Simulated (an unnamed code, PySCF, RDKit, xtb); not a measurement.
# Which structure has the formula C3H2Al−?, part 2 of 2

Given the formula C3H2Al− (charge -1) and nothing else, which arrangement of the atoms is the most stable in the gas at 298.15 K, and what are its properties?

xtb, the unnamed code and PySCF; isolated molecules. The steps go on from the part before.

### Step 11. c395a at CCSD(T)/def2-SVPD

Input file input.yaml:

```yaml
crystal:
  periodic: [false, false, false]
  atoms:
    - {symbol: C, position_ang: [-2.430759, -0.656546, -0.045047]}
    - {symbol: C, position_ang: [-1.289111, -1.023844, -0.667239]}
    - {symbol: C, position_ang: [-0.211319, -1.370623, -1.254704]}
    - {symbol: Al, position_ang: [1.360406, -1.876812, -2.111532]}
    - {symbol: H, position_ang: [-3.381460, -1.149761, -0.266617]}
    - {symbol: H, position_ang: [-2.438611, 0.145084, 0.698938]}
basis:
  gaussian:
    orbitals: def2-SVPD
correlation:
  method: ccsd_t
  frozen_orbitals: {C: 1, H: 0, Al: 5}
total_charge: -1
```

Launch:

```console
$ dft run input.yaml --threads 1 --pin off --max-ram 2610MiB --events-out events.jsonl --progress --plain --runs-dir runs
```

Log (excerpt; [...] marks lines left out):

```text
Warning: RAYON_NUM_THREADS=1 ignored (pool sized by the plan → 1); use --threads N
Functional definition: HF
  name "HF"
[...]
978 factors; integrals over basis functions are off by at most 1.0e-3 eV
[...]
mean field -9699.02162129 eV, -356.4324703495 hartree, gradient 2.1e-6 eV, S^2 0.000000; 2 other end points of the search recorded, 0 dependent functions left out
8 core orbitals not correlated: weight in the atoms' cores, before any rotation towards them, 1.000 or more for the frozen orbitals, at most 0.000 for the correlated occupied ones
reference -9699.02162129 eV, -356.4324703495 hartree; 9, 9 occupied and 83, 83 virtual orbitals, 978 factors
second order -12.68052516 eV of doubles, -0.00000000 eV of singles
cycle   1  -12.77584090 eV  change   -9.5e-2 eV  update   1.2e-1
[...]
cycle  13  -13.36165241 eV  change    5.2e-7 eV  update   4.4e-6
perturbative correction -0.75302854 eV, -0.0276732884 hartree
Total energy: -9713.13630224 eV, -356.9511753072 hartree
```

Run time: 11 s. Hardware: 1 thread of Arm Neoverse V1, shared host.

For c334a, c395a the log finds that unrestricted Hartree-Fock orbitals lie lower, a sign to watch the closed-shell reference there.

### Step 12. The ranking

Energies in kcal/mol from c334a; G adds the thermal terms to the CCSD(T)/def2-SVPD + MP2/def2-TZVPPD - MP2/def2-SVPD energy.

```csv
label,SMILES,spin,PBE0-D3(BJ)/def2-SVPD,HF/def2-SVPD,MP2/def2-SVPD,CCSD(T)/def2-SVPD + MP2/def2-TZVPPD - MP2/def2-SVPD,G,share at equilibrium,T1
c334a,[C-]1=[C]2[CH2][Al]12,singlet,0.0,0.0,0.0,0.0,0.0,97.9 %,0.017
c395a,[CH2-]C#[C][Al],singlet,1.0,0.2,3.7,3.3,2.3,2.1 %,0.019
c611a,[CH]1=[C]2[CH-][Al]12,singlet,6.2,15.5,7.6,8.6,7.7,< 0.1 %,0.022
```

Lowest found: c334a, `[C-]1=[C]2[CH2][Al]12`, a singlet of point group Cs. Bond lengths: C1–C2 1.279 Å, C1–C3 1.424 Å, C1–Al4 2.038 Å, C3–H5 1.099 Å, C3–H6 1.099 Å. Angles: C2–C1–C3 153.3°, C2–C1–Al4 76.6°, C3–C1–Al4 76.7°, C1–C3–H5 117.5°, C1–C3–H6 117.5°, H5–C3–H6 112.2°.

```xyz
6

C    -1.9466   -0.3931   -0.4159
C    -1.8075    0.6585    0.2980
C    -1.4716   -1.5926   -1.0199
Al    0.0020   -0.4787    0.1763
H    -1.3673   -1.6026   -2.1140
H    -1.8595   -2.5445   -0.6307
```

### Step 13. Density, orbitals and dipole (PBE0/def2-TZVPD)

Input file input.yaml:

```yaml
crystal:
  periodic: [false, false, false]
  atoms:
    - symbol: C
      position_ang: [-1.946585, -0.393145, -0.415929]
    - symbol: C
      position_ang: [-1.807537, 0.658501, 0.297981]
    - symbol: C
      position_ang: [-1.471628, -1.592597, -1.019942]
    - symbol: Al
      position_ang: [0.002022, -0.478665, 0.176313]
    - symbol: H
      position_ang: [-1.367324, -1.602612, -2.114020]
    - symbol: H
      position_ang: [-1.859473, -2.544456, -0.630677]
basis:
  gaussian: {orbitals: def2-TZVPD}
total_charge: -1
hamiltonian: {xc: {name: PBE0}}
output: {forces: true, orbitals: {seedname: orbitals}}
```

Launch:

```console
$ dft run input.yaml --threads 1 --pin off --max-ram 2610MiB --events-out events.jsonl --progress --plain --runs-dir runs
```

Log (excerpt; [...] marks lines left out):

```text
Warning: RAYON_NUM_THREADS=1 ignored (pool sized by the plan → 1); use --threads N
[... 2 set-up lines as earlier in the session ...]
[...]
918 factors; their error is unknown
[...]
mean field -9732.85401238 eV, -357.6757877896 hartree, gradient 3.2e-5 eV, S^2 0.000000; 0 other end points of the search recorded, 0 dependent functions left out
[...]
reference -9732.85404818 eV, -357.6757891051 hartree; 17, 17 occupied and 155, 155 virtual orbitals, 918 factors
Total energy: -9732.85404818 eV, -357.6757891051 hartree
Atom 0 at    -1.946585    -0.393145    -0.415929 Å, force     0.167969     0.302114     0.247615 eV/Å
Atom 1 at    -1.807537     0.658501     0.297981 Å, force    -0.015241    -0.476954    -0.307944 eV/Å
Atom 2 at    -1.471628    -1.592597    -1.019942 Å, force    -0.087608    -0.077232    -0.078101 eV/Å
Atom 3 at     0.002022    -0.478665     0.176313 Å, force    -0.132710     0.003617    -0.041739 eV/Å
Atom 4 at    -1.367324    -1.602612    -2.114020 Å, force    -0.025250     0.011227     0.268071 eV/Å
Atom 5 at    -1.859473    -2.544456    -0.630677 Å, force     0.092839     0.237228    -0.087902 eV/Å
Dipole moment:    -0.050137    -0.635871    -0.420392 e Å
```

Wall time 6 s (1 thread of Arm Neoverse V1, shared host).

### Step 14. Frequencies after a tight-binding relaxation (GFN2-xTB)

Input file start.xyz:

```xyz
6
c334a
C     -1.946585    -0.393145    -0.415929
C     -1.807537     0.658501     0.297981
C     -1.471628    -1.592597    -1.019942
Al     0.002022    -0.478665     0.176313
H     -1.367324    -1.602612    -2.114020
H     -1.859473    -2.544456    -0.630677
```

Launch:

```console
$ xtb start.xyz --gfn 2 --ohess tight --chrg -1
```

Log (excerpt; [...] marks lines left out):

```text
* xtb version 6.7.1
[...]
          :  # basis functions                  24          :
[...]
          :  # electrons                        18          :
[...]
          :  Hamiltonian                  GFN2-xTB          :
[...]
          :  net charge                         -1          :
          :  unpaired electrons                  0          :
[...]
   *** convergence criteria satisfied after 14 iterations ***
[...]
   *** GEOMETRY OPTIMIZATION CONVERGED AFTER 10 ITERATIONS ***
[...]
   *** convergence criteria satisfied after 3 iterations ***
[...]
         ::                     SUMMARY                     ::
         :::::::::::::::::::::::::::::::::::::::::::::::::::::
         :: total energy              -8.475251254509 Eh    ::
         :: gradient norm              0.000131656991 Eh/a0 ::
         :: HOMO-LUMO gap              2.741042360013 eV    ::
         ::.................................................::
         :: SCC energy                -8.610138438558 Eh    ::
         :: -> isotropic ES            0.138849223948 Eh    ::
         :: -> anisotropic ES          0.004484455954 Eh    ::
         :: -> anisotropic XC          0.001793395060 Eh    ::
         :: -> dispersion             -0.003610476622 Eh    ::
         :: repulsion energy           0.134887184049 Eh    ::
         :: add. restraining           0.000000000000 Eh    ::
         :: total charge              -1.000000000000 e     ::
         :::::::::::::::::::::::::::::::::::::::::::::::::::::
[...]
         9        2.0000           -0.0636132              -1.7310 (HOMO)
        10                          0.0371182               1.0100 (LUMO)
[...]
     #   Z          covCN         q      C6AA      α(0)
     1   6          2.770    -0.109    30.731     9.079
     2   6          1.793    -0.374    43.285    10.633
     3   6          3.561    -0.156    24.540     7.222
     4  13          2.359    -0.124   116.011    22.705
     5   1          0.921    -0.119     6.264     3.914
     6   1          0.921    -0.119     6.264     3.914
[...]
          | TOTAL ENERGY               -8.475251254512 Eh   |
          | TOTAL ENTHALPY             -8.438624962868 Eh   |
          | TOTAL FREE ENERGY          -8.470918361215 Eh   |
          | GRADIENT NORM               0.000131496787 Eh/α |
[...]
```

### Step 15. Electronic excitations (TD-CAM-B3LYP/def2-SVPD)

An in-house driver calls PySCF's response routines at TD-CAM-B3LYP/def2-SVPD; it has no typed input.

Log:

```text
coarse grid: 6128 points
cycle   1  E = -357.5122034999  dE =  4.464e-01  |g| = 4.515e-01  |ddm| = 3.875e+00
cycle   2  E = -357.5064572683  dE =  5.746e-03  |g| = 5.154e-01  |ddm| = 2.899e+00
cycle   3  E = -357.5959526187  dE = -8.950e-02  |g| = 6.157e-02  |ddm| = 1.530e+00
cycle   4  E = -357.5965134098  dE = -5.608e-04  |g| = 5.117e-02  |ddm| = 2.060e-01
cycle   5  E = -357.5972320602  dE = -7.187e-04  |g| = 1.048e-02  |ddm| = 1.149e-01
cycle   6  E = -357.5972661214  dE = -3.406e-05  |g| = 3.227e-03  |ddm| = 3.204e-02
cycle   7  E = -357.5972711642  dE = -5.043e-06  |g| = 8.637e-04  |ddm| = 2.320e-02
final grid: 56264 points
cycle   8  E = -357.6571646204  dE = -1.135e-05  |g| = 2.260e-03  |ddm| = 3.277e-02
cycle   9  E = -357.6571643979  dE =  2.225e-07  |g| = 2.556e-03  |ddm| = 9.296e-03
cycle  10  E = -357.6571661496  dE = -1.752e-06  |g| = 5.273e-04  |ddm| = 3.825e-03
cycle  11  E = -357.6571662237  dE = -7.408e-08  |g| = 1.218e-04  |ddm| = 1.166e-03
cycle  12  E = -357.6571662311  dE = -7.414e-09  |g| = 2.535e-05  |ddm| = 7.127e-04
cycle  13  E = -357.6571662316  dE = -5.190e-10  |g| = 8.469e-06  |ddm| = 1.962e-04
converged SCF energy = -357.6571662316

Static polarisability (au): isotropic 92.795, principal 74.292 97.564 106.529

Singlet excitations
state   eV       nm        f      main configurations
  1   3.5747    346.8   0.03199   H->L 0.76, H-1->L 0.22
  2   4.1838    296.3   0.13536   H-1->L 0.74, H->L 0.22
  3   4.3295    286.4   0.06933   H->L+1 0.95
  4   4.5809    270.7   0.26098   H->L+2 0.81
  5   4.8273    256.8   0.06497   H-1->L+1 0.65, H->L+3 0.13
  6   4.9756    249.2   0.05496   H->L+3 0.80
  7   5.2316    237.0   0.09835   H-1->L+2 0.60, H-1->L+1 0.12, H-1->L+3 0.12
  8   5.3807    230.4   0.00053   H->L+6 0.48, H-1->L+6 0.29

Triplet excitations (Tamm-Dancoff, eV): 2.3248 3.6139 3.8048
```

The roots found:

```csv
excited state,energy (eV),strength
1,3.575,0.0320
2,4.184,0.1354
3,4.330,0.0693
4,4.581,0.2610
5,4.827,0.0650
6,4.976,0.0550
7,5.232,0.0984
8,5.381,0.0005
```

### Step 16. NMR shieldings (GIAO PBE0/pcSseg-1)

An in-house driver calls PySCF's response routines at GIAO PBE0/pcSseg-1; it has no typed input.

Log:

```text
coarse grid: 6128 points
cycle   1  E = -357.4819847344  dE =  4.297e-01  |g| = 5.017e-01  |ddm| = 2.390e+00
cycle   2  E = -357.3615744392  dE =  1.204e-01  |g| = 7.754e-01  |ddm| = 1.925e+00
cycle   3  E = -357.5736860630  dE = -2.121e-01  |g| = 9.040e-02  |ddm| = 1.214e+00
cycle   4  E = -357.5753666537  dE = -1.681e-03  |g| = 5.557e-02  |ddm| = 1.693e-01
cycle   5  E = -357.5760553482  dE = -6.887e-04  |g| = 2.298e-02  |ddm| = 7.108e-02
cycle   6  E = -357.5762058354  dE = -1.505e-04  |g| = 5.709e-03  |ddm| = 2.608e-02
cycle   7  E = -357.5762143326  dE = -8.497e-06  |g| = 1.296e-03  |ddm| = 7.931e-03
final grid: 56264 points
cycle   8  E = -357.6004924342  dE = -8.738e-06  |g| = 4.839e-03  |ddm| = 1.737e-02
cycle   9  E = -357.6004885036  dE =  3.931e-06  |g| = 6.001e-03  |ddm| = 1.199e-02
cycle  10  E = -357.6004991809  dE = -1.068e-05  |g| = 6.853e-04  |ddm| = 6.871e-03
cycle  11  E = -357.6004992951  dE = -1.142e-07  |g| = 2.499e-04  |ddm| = 8.497e-04
cycle  12  E = -357.6004993107  dE = -1.559e-08  |g| = 5.413e-05  |ddm| = 2.971e-04
cycle  13  E = -357.6004993115  dE = -7.325e-10  |g| = 2.496e-05  |ddm| = 9.264e-05
converged SCF energy = -357.6004993115

GIAO shielding tensors (ppm)
atom      isotropic    diamagn.    paramagn.     s11        s22        s33       span
  0 C        6.969     275.192    -268.223    -68.234     -7.549     96.690    164.924
  1 C       18.687     270.502    -251.815   -154.528     26.756    183.831    338.359
  2 C      149.457     259.720    -110.262    100.246    164.749    183.377     83.131
  3 Al     478.155     796.662    -318.507    248.696    387.317    798.453    549.756
  4 H       29.383      33.087      -3.704     24.557     26.959     36.633     12.076
  5 H       29.383      32.381      -2.998     24.557     26.959     36.633     12.076
```

Isotropic shieldings, averaged over atoms that the bond graph makes equivalent (absolute, not shifts):

```csv
atoms,shielding (ppm)
C1,7.0
C2,18.7
C3,149.5
Al4,478.2
"H5, H6",29.38
```

### Step 17. One electron fewer at the same geometry (PBE0/def2-TZVPD)

input.yaml, as its differences from that of step 13:

```diff
@@ -16,5 +16,8 @@
 basis:
-  gaussian: {orbitals: def2-TZVPD}
-total_charge: -1
-hamiltonian: {xc: {name: PBE0}}
-output: {forces: true, orbitals: {seedname: orbitals}}
+  gaussian:
+    orbitals: def2-TZVPD
+hamiltonian:
+  xc: {name: PBE0}
+magnetization:
+  spin_polarized: true
+  initial_magnetization: 1
```

Launch:

```console
$ dft run input.yaml --threads 1 --pin off --max-ram 2610MiB --events-out events.jsonl --progress --plain --runs-dir runs
```

Log:

```text
Warning: RAYON_NUM_THREADS=1 ignored (pool sized by the plan → 1); use --threads N
[... 2 set-up lines as earlier in the session ...]
  parameter a = 0.25
  parameter kappa = 0.804
  parameter beta = 0.06672455060314922
  exchange = (1 - a)*pbe_x(kappa = kappa, mu = beta*pi^2/3) + a*exact_x
  correlation = pbe_c(beta = beta)
918 factors; their error is unknown
mean field evaluation 1: about -9718.1350 eV, gradient 4.4e1 eV
mean field evaluation 2: about -9637.3350 eV, gradient 1.1e2 eV
mean field evaluation 4: about -9727.6827 eV, gradient 2.1e1 eV
mean field evaluation 8: about -9730.1886 eV, gradient 5.7e-1 eV
mean field evaluation 16: about -9730.2253 eV, gradient 1.8e-2 eV
mean field evaluation 32: about -9730.0426 eV, gradient 9.5e-1 eV
mean field -9730.22531589 eV, -357.5791849754 hartree, gradient 2.5e-5 eV, S^2 0.775564; 2 other end points of the search recorded, 0 dependent functions left out
reference -9730.22534625 eV, -357.5791860909 hartree; 17, 16 occupied and 155, 156 virtual orbitals, 918 factors
Total energy: -9730.22534625 eV, -357.5791860909 hartree
```

Run time: 15 s. Hardware: 1 thread of Arm Neoverse V1, shared host.

Difference from the parent: 2.63 eV.

### Step 18. The triplet at the same geometry (PBE0/def2-TZVPD)

input.yaml, as its differences from that of step 17:

```diff
@@ -18,6 +18,7 @@
     orbitals: def2-TZVPD
+total_charge: -1
+magnetization:
+  spin_polarized: true
+  initial_magnetization: 2
 hamiltonian:
   xc: {name: PBE0}
-magnetization:
-  spin_polarized: true
-  initial_magnetization: 1
```

Launch:

```console
$ dft run input.yaml --threads 1 --pin off --max-ram 2610MiB --events-out events.jsonl --progress --plain --runs-dir runs
```

Log (excerpt; [...] marks lines left out):

```text
Warning: RAYON_NUM_THREADS=1 ignored (pool sized by the plan → 1); use --threads N
[... 7 set-up lines as earlier in the session ...]
918 factors; their error is unknown
mean field evaluation 1: about -9726.9592 eV, gradient 2.5e1 eV
mean field evaluation 2: about -9712.7951 eV, gradient 4.8e1 eV
mean field evaluation 4: about -9730.4595 eV, gradient 5.8e0 eV
mean field evaluation 8: about -9730.6699 eV, gradient 1.3e-1 eV
mean field evaluation 16: about -9730.6851 eV, gradient 3.3e-3 eV
mean field -9730.68507268 eV, -357.5960807259 hartree, gradient 3.5e-5 eV, S^2 2.005895; 2 other end points of the search recorded, 0 dependent functions left out
reference -9730.68510691 eV, -357.5960819837 hartree; 18, 16 occupied and 154, 156 virtual orbitals, 918 factors
Total energy: -9730.68510691 eV, -357.5960819837 hartree
```

Wall time 13 s (1 thread of Arm Neoverse V1, shared host).

It lies 2.17 eV above the singlet.

### Step 19. Stability of the closed-shell solution (PBE0/def2-SVP)

Input file input.xyz:

```xyz
6
C3H2Al
C     -1.946585    -0.393145    -0.415929
C     -1.807537     0.658501     0.297981
C     -1.471628    -1.592597    -1.019942
Al     0.002022    -0.478665     0.176313
H     -1.367324    -1.602612    -2.114020
H     -1.859473    -2.544456    -0.630677
```

Input file run.py:

```python
from pyscf import gto, dft

molecule = gto.M(
    atom='input.xyz',
    basis='def2-svp',
    verbose=3,
    max_memory=1860,
    charge=-1,
)

mf = dft.RKS(molecule)
mf.xc = 'pbe0'
mf = mf.density_fit(auxbasis='def2-universal-jkfit')
mf.grids.level = 3
mf.max_cycle = 100
mf.kernel()
if not mf.converged:
    mf = mf.newton().run(mf.mo_coeff, mf.mo_occ)

etot = mf.e_tot
print('E = %.10f Eh' % etot)
mo_i, mo_e, stable_i, stable_e = mf.stability(internal=True, external=True, return_status=True)
print('stable: internal', stable_i, 'external', stable_e)
```

Launch:

```console
$ OMP_NUM_THREADS=1 python run.py
```

Log:

```text
converged SCF energy = -357.457832342824
E = -357.4578323428 Eh
<class 'pyscf.df.df_jk.DFRKS'> wavefunction is stable in the internal stability analysis
<class 'pyscf.df.df_jk.DFRKS'> wavefunction is stable in the real -> complex stability analysis
<class 'pyscf.df.df_jk.DFRKS'> wavefunction is stable in the RHF/RKS -> UHF/UKS stability analysis
stable: internal True external True
```

### Step 20. Outcome

This closing draws on all 2 parts.

| quantity | value |
| --- | --- |
| lowest structure found | [C-]1=[C]2[CH2][Al]12, singlet, Cs |
| next finalist | [CH2-]C#[C][Al], singlet, 2.3 kcal/mol higher in G |
| share at equilibrium, among the finalists | 97.9 % |
| funnel | 45 starts, 27 minima at GFN2-xTB, 14 screening runs, 5 relaxed, 3 ranked |
| harmonic wavenumbers, lowest and highest (PBE0-D3(BJ)/def2-SVPD) | 286 and 3138 cm⁻¹ |
| rotational constants, same geometry | 0.3483, 0.2915, 0.1639 cm⁻¹ |
| HOMO energy (PBE0/def2-TZVPD) | -0.88 eV |
| LUMO energy (PBE0/def2-TZVPD) | 3.42 eV |
| HOMO–LUMO gap (to an unbound level, set by the basis) (PBE0/def2-TZVPD) | 4.30 eV |
| lowest excitation (TD-CAM-B3LYP/def2-SVPD) | 3.57 eV (f = 0.032) |
| strongest of the states computed, same level | 4.58 eV (f = 0.261) |
| lowest triplet excitation, same level, Tamm-Dancoff | 2.32 eV |
| vertical detachment energy | 2.63 eV |
| vertical triplet less singlet | +2.17 eV |

`[C-]1=[C]2[CH2][Al]12` comes out lowest. The margin, 2.3 kcal/mol, is modest. PBE0-D3(BJ)/def2-SVPD, HF/def2-SVPD and MP2/def2-SVPD already put its bonding pattern lowest among the structures in one piece. A large T1 diagnostic among the finalists warns that one reference determinant may not suffice. It concerns: the finalist [CH]1=[C]2[CH-][Al]12 (singlet). In an anion, excitations above the detachment energy lie in the continuum and hang on the basis, so they needn't be bound states. The search is not exhaustive (a finite list of starts, one conformer a finalist), so a lower isomer can't be ruled out. Patterns outside the rules of the enumeration were met only by chance.
